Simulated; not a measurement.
# CdTeSe4: from a guess to a relaxed structure, part 2 of 2

Where does this trial cell of CdTeSe4 go when cell and atoms are let free?

DFT PBE, scalar-relativistic, plane waves, PAW. The steps go on from the part before.

## Step 4: Full relaxation

The end of the coarse run is made exact in the group found at a tolerance of 0.06 Å and reduced to its primitive cell.

The input, input.yaml:

```yaml
crystal:
  lattice:
    - [0.0, 4.1481728185, 4.1481728185]
    - [4.1481728185, 0.0, 4.1481728185]
    - [4.1481728185, 4.1481728185, 0.0]
  atoms:
    - { symbol: Cd, position: [0.25, 0.25, 0.25] }
    - { symbol: Te, position: [0.0, 0.0, 0.0] }
    - { symbol: Se, position: [0.6246958406, 0.6246958406, 0.6246958406] }
    - { symbol: Se, position: [0.6246958406, 0.6246958406, 0.1259124781] }
    - { symbol: Se, position: [0.6246958406, 0.1259124781, 0.6246958406] }
    - { symbol: Se, position: [0.1259124781, 0.6246958406, 0.6246958406] }
basis:
  ecutwfc: 420
kpoints:
  mp_grid: { grid: [8, 8, 8] }
hamiltonian:
  xc: pbe
scf:
  occupations: { method: gaussian, width: 0.1 }
output:
  forces: true
  stress: true
  eigenvalues: true
  write_density: true
  write_potential: true
  elf: true
  volumetric_format: npy
relax:
  adjacent_minimum: "off"
  f_tol: 0.01
  max_steps: 80
  cell: { stress_tol: 0.05 }
```

Started as:

```sh
dft run input.yaml --threads 1 --pin off --max-ram 2560MiB --backend cpu --events-out ev --progress --plain --runs-dir out
```

The log of the run:

```text
Warning: RAYON_NUM_THREADS=1 ignored (pool sized by the plan → 1); use --threads N
Engine: dft, x86_64-unknown-linux-gnu
Pseudopotentials: kind: paw
Pseudopotential: Cd, paw, valence charge 20, recommended cutoff 420 eV (normal), Cd.paw
Pseudopotential: Te, paw, valence charge 16, recommended cutoff 420 eV (normal), Te.paw
Pseudopotential: Se, paw, valence charge 16, recommended cutoff 420 eV (normal), Se.paw
Functional definition: PBE
  parameter kappa = 0.804
  parameter beta = 0.06672455060314922
  exchange = pbe_x(kappa = kappa, mu = beta*pi^2/3)
  correlation = pbe_c(beta = beta)
Crystal: 6 atoms, lattice volume = 142.758 Å³
Basis set: ecut = 420 eV, 2741 PW (Γ), exchange–correlation on 80×80×80 points (8 copies of the dense FFT grid, shifted against one another)
Bands: 60, of which v1, the nominal top of the filled ones, is band 50 counted from 1 (49 counted from 0)
Symmetry: 24 space group operations
Space group: F-43m (ITA 216), of the structure as read, at distance tolerance 5.2e-5 Å
k-points: 29 of 512 (time reversal used)
Non-local potential: Cd, projectors of the file, l = 0: 3, l = 1: 2, l = 2: 2, l = 3: 1
Non-local potential: Te, projectors of the file, l = 0: 2, l = 1: 2, l = 2: 2, l = 3: 2
Non-local potential: Se, projectors of the file, l = 0: 2, l = 1: 2, l = 2: 3, l = 3: 1
PAW form: soft (Blöchl's): semilocal exchange-correlation on the pseudo side does not see the compensation charge
PAW one-centre angular grid: Cd, 590 points (default); XC on 64 Gauss nodes
PAW one-centre angular grid: Te, 590 points (default); XC on 64 Gauss nodes
PAW one-centre angular grid: Se, 590 points (default); XC on 64 Gauss nodes
Initial density: superposition of atomic densities (neutral atoms: chi_scale 0, normalization atom), corrected by the library's trained network
Initial wavefunctions: pseudopotential atomic-orbital guess
Functional: x = pbe(κ = 0.804, μ = 0.2195149727645171), c = pbe(β = 0.06672455060314922)
SCF iter   1: F=—  HF=-37107.415882 eV  |F-HF|=—  |Δ(HF+E_count)|=         —  Δρ=3.42e-3  dr2=6.10e-2  ethr=1.77e-3  ⟨swp⟩=7.3  Hψ=6275  notcnv=0  defer=20
preconditioner: auto → Kerker (q_TF=auto, 2.571 Å⁻¹)  [metal: Δε(μ)=0.030 eV  Ē_g=9.909 eV  σ=0.100 eV  W_gap=0.17  n_scr=50 (ndim 8)  ℏωp=20.1 eV  f_vac=0.000  D(μ)=6.53/eV (n_scr^D=58)]
SCF iter   2: F=—  HF=-37107.411242 eV  |F-HF|=—  |Δ(HF+E_count)|=   4.64e-3  Δρ=2.25e-3  dr2=2.94e-2  ethr=6.10e-5  ⟨swp⟩=1.8  Hψ=2044  notcnv=0  defer=24
SCF iter   3: F=—  HF=-37107.405827 eV  |F-HF|=—  |Δ(HF+E_count)|=   5.41e-3  Δρ=4.69e-4  dr2=8.25e-4  ethr=2.94e-5  ⟨swp⟩=1.9  Hψ=1780  notcnv=0  defer=24
SCF iter   4: F=—  HF=-37107.405629 eV  |F-HF|=—  |Δ(HF+E_count)|=   1.98e-4  Δρ=2.85e-4  dr2=1.88e-4  ethr=8.25e-7  ⟨swp⟩=2.0  Hψ=3002  notcnv=0  defer=24
SCF iter   5: F=—  HF=-37107.405614 eV  |F-HF|=—  |Δ(HF+E_count)|=   1.49e-5  Δρ=6.48e-5  dr2=1.90e-5  ethr=1.88e-7  ⟨swp⟩=2.9  Hψ=2997  notcnv=0  defer=24
SCF iter   6: F=—  HF=-37107.405583 eV  |F-HF|=—  |Δ(HF+E_count)|=   3.12e-5  Δρ=1.95e-5  dr2=9.11e-7  ethr=1.90e-8  ⟨swp⟩=2.2  Hψ=1949  notcnv=0  defer=24
SCF iter   7: F=-37107.405583 eV  HF=-37107.405583 eV  |F-HF|=2.82e-8  |Δ(HF+E_count)|=   2.55e-9  Δρ=6.55e-6  dr2=5.60e-8  ethr=1.00e-10  ⟨swp⟩=15.0  Hψ=13311  notcnv=0
SCF 1 converged in 7 iterations: F = -37107.405583 eV  dr2 = 5.60e-8
  Residual-converged pass: ⟨swp⟩=1.0  Hψ=1857  notcnv=0  max |occ|·‖R‖ = 7.1e-9 eV (tolerance 1.0e-8 eV)  dr2=5.60e-8  dr2_onsite=1.49e-8  max |Δocc| = 3.6e-11
relax step   1: F+E_penalty+E_count = -37107.40558281 eV  Δ(F+E_penalty+E_count) = +0.000e0 eV  max|allowed force component| = 5.536e-2 eV/Å  Δτ_max = 0.0000 Å  P = -0.678 GPa  Ω = 142.758 Å³  (7 SCF iters, dr2 threshold 1.00e-7 eV, accepted)
Crystal: 6 atoms, lattice volume = 140.557 Å³
Basis set: ecut = 420 eV, 2733 PW (Γ), exchange–correlation on 80×80×80 points (8 copies of the dense FFT grid, shifted against one another)
Initial density: handed on by an earlier stage of this run
Initial wavefunctions: those handed on with the density
iter 1 solved again at ethr=5.49e-6 eV; its pass at ethr=3.10e-3 eV (dr2=5.49e-3 eV) is discarded
SCF iter   1: F=—  HF=-37107.414095 eV  |F-HF|=—  |Δ(HF+E_count)|=         —  Δρ=1.06e-3  dr2=5.20e-3  ethr=5.49e-6  ⟨swp⟩=2.0  Hψ=7581  notcnv=0
preconditioner: auto → Kerker (q_TF=auto, 2.578 Å⁻¹)  [metal: Δε(μ)=0.005 eV  Ē_g=9.997 eV  σ=0.100 eV  W_gap=0.03  n_scr=50 (ndim 8)  ℏωp=20.3 eV  f_vac=0.000  D(μ)=7.07/eV (n_scr^D=58)]
SCF iter   2: F=—  HF=-37107.413474 eV  |F-HF|=—  |Δ(HF+E_count)|=   6.21e-4  Δρ=6.34e-4  dr2=2.10e-3  ethr=5.20e-6  ⟨swp⟩=1.0  Hψ=1740  notcnv=0
SCF iter   3: F=—  HF=-37107.413078 eV  |F-HF|=—  |Δ(HF+E_count)|=   3.96e-4  Δρ=1.30e-4  dr2=6.59e-5  ethr=2.10e-6  ⟨swp⟩=2.0  Hψ=1936  notcnv=0
SCF iter   4: F=—  HF=-37107.413035 eV  |F-HF|=—  |Δ(HF+E_count)|=   4.29e-5  Δρ=6.13e-5  dr2=7.63e-6  ethr=6.59e-8  ⟨swp⟩=2.0  Hψ=2138  notcnv=0
SCF iter   5: F=—  HF=-37107.413033 eV  |F-HF|=—  |Δ(HF+E_count)|=   1.41e-6  Δρ=1.56e-5  dr2=7.99e-7  ethr=7.63e-9  ⟨swp⟩=2.0  Hψ=3067  notcnv=0
SCF iter   6: F=-37107.413033 eV  HF=-37107.413033 eV  |F-HF|=1.40e-7  |Δ(HF+E_count)|=   1.93e-7  Δρ=7.25e-6  dr2=1.25e-7  ethr=6.00e-10  ⟨swp⟩=10.7  Hψ=14626  notcnv=0
SCF 2 converged in 6 iterations: F = -37107.413033 eV  dr2 = 1.25e-7
relax step   2: F+E_penalty+E_count = -37107.41303295 eV  Δ(F+E_penalty+E_count) = -7.450e-3 eV  max|allowed force component| = 3.585e-2 eV/Å  Δτ_max = 0.0107 Å  P = +0.154 GPa  Ω = 140.557 Å³  energy of the carried Pulay correction = +3.160e-4 eV  (6 SCF iters, dr2 threshold 6.00e-7 eV, accepted)
Crystal: 6 atoms, lattice volume = 140.797 Å³
iter 1 solved again at ethr=1.07e-6 eV; its pass at ethr=3.10e-3 eV (dr2=1.07e-3 eV) is discarded
SCF iter   1: F=—  HF=-37107.415549 eV  |F-HF|=—  |Δ(HF+E_count)|=         —  Δρ=7.24e-4  dr2=1.02e-3  ethr=1.07e-6  ⟨swp⟩=2.1  Hψ=6421  notcnv=0
preconditioner: auto → Kerker (q_TF=auto, 2.577 Å⁻¹)  [metal: Δε(μ)=0.002 eV  Ē_g=9.985 eV  σ=0.100 eV  W_gap=0.01  n_scr=50 (ndim 8)  ℏωp=20.3 eV  f_vac=0.000  D(μ)=6.90/eV (n_scr^D=58)]
SCF iter   2: F=—  HF=-37107.415383 eV  |F-HF|=—  |Δ(HF+E_count)|=   1.66e-4  Δρ=3.93e-4  dr2=3.48e-4  ethr=1.02e-6  ⟨swp⟩=1.2  Hψ=1746  notcnv=0
SCF iter   3: F=—  HF=-37107.415326 eV  |F-HF|=—  |Δ(HF+E_count)|=   5.64e-5  Δρ=7.22e-5  dr2=9.15e-6  ethr=3.48e-7  ⟨swp⟩=2.0  Hψ=3079  notcnv=0
SCF iter   4: F=—  HF=-37107.415302 eV  |F-HF|=—  |Δ(HF+E_count)|=   2.44e-5  Δρ=2.94e-5  dr2=1.65e-6  ethr=9.15e-9  ⟨swp⟩=2.0  Hψ=3070  notcnv=0
SCF iter   5: F=—  HF=-37107.415301 eV  |F-HF|=—  |Δ(HF+E_count)|=   1.40e-6  Δρ=1.10e-5  dr2=3.37e-7  ethr=1.65e-9  ⟨swp⟩=2.0  Hψ=3073  notcnv=0
SCF iter   6: F=-37107.415301 eV  HF=-37107.415301 eV  |F-HF|=1.47e-8  |Δ(HF+E_count)|=   3.38e-8  Δρ=4.52e-6  dr2=1.85e-8  ethr=8.03e-11  ⟨swp⟩=10.4  Hψ=12795  notcnv=0
SCF 3 converged in 6 iterations: F = -37107.415301 eV  dr2 = 1.85e-8
relax step   3: F+E_penalty+E_count = -37107.41530062 eV  Δ(F+E_penalty+E_count) = -2.268e-3 eV  max|allowed force component| = 1.064e-2 eV/Å  Δτ_max = 0.0132 Å  P = +0.100 GPa  Ω = 140.797 Å³  energy of the carried Pulay correction = +2.811e-4 eV  (6 SCF iters, dr2 threshold 8.03e-8 eV, accepted)
[... 10 lines left out ...]
relax step   4: F+E_penalty+E_count = -37107.41557208 eV  Δ(F+E_penalty+E_count) = -2.715e-4 eV  max|allowed force component| = 6.436e-4 eV/Å  Δτ_max = 0.0056 Å  P = +0.000 GPa  Ω = 141.124 Å³  energy of the carried Pulay correction = +2.338e-4 eV  (6 SCF iters, dr2 threshold 2.51e-8 eV, accepted)
Initial wavefunctions: pseudopotential atomic-orbital guess (no wavefunctions were taken with the density)
iter 1 solved again at ethr=4.48e-8 eV; its pass at ethr=3.10e-3 eV (dr2=4.48e-5 eV) is discarded
SCF iter   1: F=—  HF=-37107.415329 eV  |F-HF|=—  |Δ(HF+E_count)|=         —  Δρ=1.53e-5  dr2=5.41e-8  ethr=4.48e-8  ⟨swp⟩=4.0  Hψ=10706  notcnv=0
preconditioner: auto → Kerker (q_TF=auto, 2.576 Å⁻¹)  [metal: Δε(μ)=0.005 eV  Ē_g=9.977 eV  σ=0.100 eV  W_gap=0.03  n_scr=50 (ndim 8)  ℏωp=20.3 eV  f_vac=0.000  D(μ)=6.89/eV (n_scr^D=58)]
SCF iter   2: F=—  HF=-37107.415325 eV  |F-HF|=—  |Δ(HF+E_count)|=   3.53e-6  Δρ=7.59e-6  dr2=1.70e-8  ethr=5.41e-11  ⟨swp⟩=2.7  Hψ=3289  notcnv=0
SCF iter   3: F=—  HF=-37107.415325 eV  |F-HF|=—  |Δ(HF+E_count)|=   1.73e-8  Δρ=2.78e-6  dr2=3.39e-9  ethr=1.70e-11  ⟨swp⟩=2.0  Hψ=2066  notcnv=0
SCF iter   4: F=—  HF=-37107.415325 eV  |F-HF|=—  |Δ(HF+E_count)|=   1.62e-9  Δρ=3.39e-7  dr2=1.42e-10  ethr=3.39e-12  ⟨swp⟩=2.0  Hψ=2233  notcnv=0
iter 5 did not close the SCF: its close was put off for the readings that it lacked (scf_convergence_deferred on its scf_iter line)
SCF iter   5: F=-37107.415325 eV  HF=-37107.415325 eV  |F-HF|=1.46e-11  |Δ(HF+E_count)|=  3.64e-11  Δρ=1.23e-7  dr2=3.03e-11  ethr=1.00e-12  ⟨swp⟩=1.0  Hψ=1740  notcnv=0
iter 6 did not close the SCF: its close was put off for the readings that it lacked (scf_convergence_deferred on its scf_iter line)
SCF iter   6: F=-37107.415325 eV  HF=-37107.415325 eV  |F-HF|=0.00e0  |Δ(HF+E_count)|=    0.00e0  Δρ=3.53e-8  dr2=2.81e-12  ethr=1.00e-12  ⟨swp⟩=1.0  Hψ=1740  notcnv=0
iter 7 did not close the SCF: its close was put off for the readings that it lacked (scf_convergence_deferred on its scf_iter line)
SCF iter   7: F=-37107.415325 eV  HF=-37107.415325 eV  |F-HF|=7.28e-12  |Δ(HF+E_count)|=  7.28e-12  Δρ=1.39e-8  dr2=3.36e-13  ethr=1.00e-12  ⟨swp⟩=1.0  Hψ=1740  notcnv=0
iter 8 did not close the SCF: its close was put off for the readings that it lacked (scf_convergence_deferred on its scf_iter line)
SCF iter   8: F=-37107.415325 eV  HF=-37107.415325 eV  |F-HF|=7.28e-12  |Δ(HF+E_count)|=  7.28e-12  Δρ=2.76e-9  dr2=1.43e-14  ethr=1.00e-12  ⟨swp⟩=1.0  Hψ=1740  notcnv=0
SCF iter   9: F=-37107.415325 eV  HF=-37107.415325 eV  |F-HF|=7.28e-12  |Δ(HF+E_count)|=  7.28e-12  Δρ=6.31e-10  dr2=6.50e-16  ethr=1.00e-12  ⟨swp⟩=3.0  Hψ=5507  notcnv=0
SCF 5 converged in 9 iterations: F = -37107.415325 eV  dr2 = 6.50e-16
relax step   5: F+E_penalty+E_count = -37107.41532531 eV  Δ(F+E_penalty+E_count) = +2.468e-4 eV  max|allowed force component| = 6.356e-4 eV/Å  Δτ_max = 0.0000 Å  P = +0.001 GPa  Ω = 141.124 Å³  stress off target by 9.89e-4 GPa  SCF on the basis re-selected at this cell (its energy is not comparable with the rows above)  (9 SCF iters)
basis re-selected at this cell: Δ(F+E_penalty+E_count) = +2.468e-4 eV, ΔP = +0.001 GPa vs the last step (what re-selecting the basis moved, of the pressure what is left beyond the Pulay correction that the steps carried, after the strain that the cell walked since its last selection, with what the two solves' SCF thresholds leave and, on support functions, any second-order correction that the steps lacked; it is no measure of the basis error at this ecutwfc). This SCF's stress stands 9.89e-4 GPa from its target on what of the cell is left free (relax.cell.stress_tol is 5.00e-2 GPa) and its largest allowed force component is 6.36e-4 eV/Å (relax.f_tol is 1.00e-2 eV/Å): within both
SCF converged after 9 iterations
Free energy (F): -37107.415325 eV
Harris-Foulkes:  -37107.415325 eV  (|F-HF|=7.28e-12)
Internal energy: -37107.380851 eV  (E = F + TS)
E sigma→0 (E₀):  -37107.398088 eV
Entropy (-TS):   -0.034474 eV (-5.746 meV/atom)
Fermi energy:    10.685018 eV
--- Per-component energies (eV) ---
  E_band       = -2106.014979
  E_kinetic    = 1150.961982
  E_local      = -13043.154220  (includes V_loc(G=0)·N_el)
  E_nonlocal   = -2653.211194
  E_hartree    = 6602.806401
  E_xc         = -713.366794
  E_vxc        = -712.511908  (∫ρ·V_xc dr)
  E_paw        = -16395.135390  (= ΣΔE_a)
  E_vpaw       = -53.709865  (= ΣTr[D̂ρ^β])
  E_aug_tail   = -0.002574  (compensation charges beyond the density's cutoff)
  E_ewald      = -12056.279063
  E_smearing   = -0.034474  (= −TS)
  E_closure    = -0.000000  (closes the sum)
  Σ components = -37107.415325   (vs F -37107.415325, Δ=0.00e0)
--- Forces (eV/Å), atoms counted from 1 ---
  atom   1  Cd    -0.00000000     0.00000000    -0.00000000
  atom   2  Te    -0.00000000     0.00000000    -0.00000000
  atom   3  Se    -0.00063558    -0.00063558    -0.00063558
  atom   4  Se     0.00063558     0.00063558    -0.00063558
  atom   5  Se     0.00063558    -0.00063558     0.00063558
  atom   6  Se    -0.00063558     0.00063558     0.00063558
  max |Σ_I F_I| component: 5.40e-17 eV/Å
--- Stress (GPa, compression-positive) ---
        0.000989       0.000000       0.000000
        0.000000       0.000989      -0.000000
        0.000000       0.000000       0.000989
  P = ⅓ Tr σ = 0.0010 GPa (0.010 kbar)
--- Band table (eV; the first three rows and the last of 29) ---
  k-point 0: bands = ["-91.8939", "-52.9607", "-52.9607", "-52.9607", "-37.8424", "-37.8294", "-37.8294", "-37.8294", "-37.8148", "-37.8148", "-37.8113", "-37.8113", "-37.8113", "-37.7984", "-37.7984", "-37.7984", "-37.7452", "-37.7452", "-37.7452", "-37.7437", "-37.7437", "-37.7406", "-37.7406", "-37.7406", "-26.4089", "-26.4089", "-26.4089", "-26.4088", "-26.4088", "-4.9058", "-1.5147", "-1.5147", "-1.5147", "0.1442", "2.1765", "2.1765", "2.1866", "2.1866", "2.1866", "3.4435", "5.3976", "5.3976", "5.3976", "7.1472", "7.1472", "8.9812", "8.9812", "8.9812", "9.0751", "11.7240", "11.7240", "11.7240", "12.6746", "12.6746", "12.6746", "16.2019", "16.2019", "16.2019", "17.8696", "18.0102"]
  k-point 1: bands = ["-91.8939", "-52.9608", "-52.9607", "-52.9607", "-37.8420", "-37.8296", "-37.8293", "-37.8293", "-37.8146", "-37.8146", "-37.8115", "-37.8111", "-37.8111", "-37.7989", "-37.7989", "-37.7984", "-37.7452", "-37.7451", "-37.7451", "-37.7437", "-37.7437", "-37.7408", "-37.7408", "-37.7406", "-26.4090", "-26.4089", "-26.4089", "-26.4088", "-26.4088", "-4.8392", "-1.7141", "-1.5260", "-1.5260", "0.1151", "2.1650", "2.1650", "2.2078", "2.2078", "2.2080", "3.6498", "5.4748", "5.4748", "5.5162", "7.0174", "7.0174", "8.3914", "9.2729", "9.2729", "9.9378", "11.3882", "11.3882", "11.7326", "12.1551", "12.6331", "12.6331", "15.5656", "16.0803", "16.0803", "18.0135", "18.3251"]
  k-point 2: bands = ["-91.8939", "-52.9608", "-52.9608", "-52.9608", "-37.8409", "-37.8301", "-37.8290", "-37.8290", "-37.8140", "-37.8140", "-37.8121", "-37.8105", "-37.8105", "-37.8003", "-37.8003", "-37.7984", "-37.7452", "-37.7448", "-37.7448", "-37.7436", "-37.7436", "-37.7412", "-37.7412", "-37.7406", "-26.4090", "-26.4089", "-26.4089", "-26.4088", "-26.4088", "-4.6505", "-2.1839", "-1.5528", "-1.5528", "0.0549", "2.1677", "2.1677", "2.2287", "2.2287", "2.2416", "4.0716", "5.6062", "5.6062", "5.8878", "6.9492", "6.9492", "8.2551", "9.7922", "9.7922", "10.2235", "10.6012", "10.6012", "11.6911", "11.7538", "12.6761", "12.6761", "14.5167", "15.8343", "15.8343", "18.2356", "18.7145"]
  k-point 28: bands = ["-91.8939", "-52.9607", "-52.9607", "-52.9607", "-37.8368", "-37.8336", "-37.8279", "-37.8278", "-37.8139", "-37.8133", "-37.8104", "-37.8097", "-37.8072", "-37.8041", "-37.8020", "-37.8018", "-37.7449", "-37.7446", "-37.7439", "-37.7435", "-37.7432", "-37.7423", "-37.7416", "-37.7416", "-26.4089", "-26.4089", "-26.4089", "-26.4088", "-26.4088", "-3.7572", "-3.3583", "-1.8292", "-1.7057", "-0.1010", "2.2037", "2.2225", "2.2242", "2.2444", "2.2588", "5.2255", "5.5772", "5.8366", "7.5252", "7.6388", "7.9388", "7.9892", "8.0089", "9.6865", "10.1681", "10.6618", "10.8146", "11.0561", "11.0618", "11.4816", "11.7245", "14.4089", "15.6835", "16.1127", "18.1088", "18.2306"]
--- Relaxed structure (4 steps of the walk, 4 accepted, 1 SCFs on fresh bases) ---
  F+E_penalty+E_count = -37107.41532531 eV   max|allowed force component| = 6.356e-4 eV/Å   (the final SCF, on the basis selected at the relaxed cell)
  cell:  # Å, volume = 141.1243 Å³
    - [-1.5297430560040865e-33, 4.132288199350833, 4.132288199350833]
    - [4.132288199350833, -2.9304070704455552e-33, 4.132288199350833]
    - [4.132288199350833, 4.132288199350833, -8.382453526668579e-33]
  atoms:
    - { symbol: Cd, position: [0.24999999999999997, 0.24999999999999997, 0.24999999999999997] }
    - { symbol: Te, position: [6.869195607336735e-18, 6.869195607336735e-18, 7.026016774620341e-18] }
    - { symbol: Se, position: [0.6226458426675047, 0.6226458426675047, 0.6226458426675047] }
    - { symbol: Se, position: [0.6226458426675047, 0.6226458426675047, 0.13206247199748633] }
    - { symbol: Se, position: [0.6226458426675047, 0.13206247199748633, 0.6226458426675048] }
    - { symbol: Se, position: [0.13206247199748633, 0.6226458426675047, 0.6226458426675048] }
```

Wall time 2.5 min (1 thread of Intel Xeon at 2.70GHz, shared host); peak memory 0.54 GiB.

The steps of the relaxation:

```
step  E - E(step 1) (eV/cell)  largest force component (eV/Å)  pressure (GPa)  volume (Å³)
   1                   0.0000                          0.0554           -0.68       142.76
   2                  -0.0074                          0.0359            0.15       140.56
   3                  -0.0097                          0.0106            0.10       140.80
   4                  -0.0100                          0.0006            0.00       141.12
   5                  -0.0097                          0.0006            0.00       141.12
```

Step 1 is the start. Step 5 repeats the geometry before it on a plane-wave basis chosen anew for that cell, so its energy need not be comparable with the rows above.

Lengths and angles in the start's conventional setting:

|  | before | after | change |
| --- | --- | --- | --- |
| a (Å) | 8.296 | 8.265 | -0.4 % |
| b (Å) | 8.296 | 8.265 | -0.4 % |
| c (Å) | 8.296 | 8.265 | -0.4 % |
| volume (Å³/atom) | 23.79 | 23.52 | -1.1 % |
| shortest distance (Å) | 2.926 | 2.867 | -2.0 % |
| space group (0.01 Å) | F-43m | F-43m | same |

The run keeps the 24 symmetry operations of the start, so it could not have lowered the symmetry.

Axes a, b and c in the maps are those of this run's conventional cell (a, b, c = 8.265, 8.265, 8.265 Å).

Density in a lattice plane of the grid's cell (edges 8.26 and 8.26 Å, at 0.123 of the third edge), which holds Se.

Values in e/Å³, 12 rows by 12 columns:
```
0.31 0.20 0.09 0.07 0.09 0.12 0.43 8.36 6.60 0.38 0.10 0.19
0.10 0.09 0.11 0.18 0.11 0.09 0.41 6.59 5.24 0.37 0.10 0.10
0.14 0.07 0.18 0.46 0.18 0.07 0.14 0.38 0.37 0.22 0.37 0.38
0.41 0.09 0.11 0.18 0.11 0.09 0.10 0.10 0.10 0.37 5.24 6.60
0.43 0.12 0.09 0.07 0.09 0.20 0.31 0.19 0.10 0.38 6.59 8.36
0.26 0.43 0.41 0.14 0.10 0.31 0.54 0.31 0.10 0.14 0.41 0.43
0.43 8.36 6.60 0.38 0.10 0.19 0.31 0.20 0.09 0.07 0.09 0.12
0.41 6.59 5.24 0.37 0.10 0.10 0.10 0.09 0.11 0.18 0.11 0.09
0.14 0.38 0.37 0.22 0.37 0.38 0.14 0.07 0.18 0.46 0.18 0.07
0.10 0.10 0.10 0.37 5.24 6.60 0.41 0.09 0.11 0.18 0.11 0.09
0.31 0.19 0.10 0.38 6.59 8.36 0.43 0.12 0.09 0.07 0.09 0.20
0.54 0.31 0.10 0.14 0.41 0.43 0.26 0.43 0.41 0.14 0.10 0.31
```
Columns run along the first of these edges and rows up along the second, over one cell in 12 and 12 even steps from the bottom left corner. Atoms in the plane (fractional): Se at (0.38, 0.12), Se at (0.88, 0.62), Se at (0.12, 0.38), Se at (0.62, 0.88).

ELF in the same plane.

Ten even steps from '0' (0.08) to '9' (0.78):
```
677510013322699899720366
676310000003895269830146
332100000004995269820002
000001110002899998511221
300001110000368874347886
820001110000012211589999
940000000123320002896259
830000001367664103896259
622331001577666302799899
358997301566666510379985
699899720366677510013322
895269830146676310000003
995269820002332100000004
899998511221000001110002
368874347886300001110000
012211589999820001110000
320002896259940000000123
664103896259830000001367
666302799899622331001577
666510379985358997301566
```
Columns run along the first of these edges and rows up along the second, over one cell in 24 and 20 even steps from the bottom left corner. Atoms in the plane (fractional): Se at (0.38, 0.12), Se at (0.88, 0.62), Se at (0.12, 0.38), Se at (0.62, 0.88).

Both are smooth fields of the valence electrons: close to the nuclei they are not physical.

Outside the cores ELF peaks at 0.81 beside Se, off the lines to its neighbours, 0.8 Å from Se; 0.63 beside Te, off the lines to its neighbours, 1.3 Å from Te.

## Step 5: What came out

The summary covers parts 1 to 2. Changes of volume or cell count from the first structure of part 1.

| quantity | value |
| --- | --- |
| symmetry at the end (tolerance 0.05 Å) | space group F-43m (No. 216) |
| conventional cell | a = 8.265 Å, b = 8.265 Å, c = 8.265 Å, α = 90.00°, β = 90.00°, γ = 90.00° |
| volume | 23.52 Å³/atom |
| energy over the elements | +0.55 eV/atom |
| gap on the mesh | none (metal) |

In words: The space group F-43m (No. 216) is kept, and the volume per atom shrinks by 15.6 % from the first guess. With a positive formation energy it can't be a ground state. No finished test with a distortion of lower symmetry is shown, so the end may be a saddle point. Spin-orbit coupling is left out for Te.
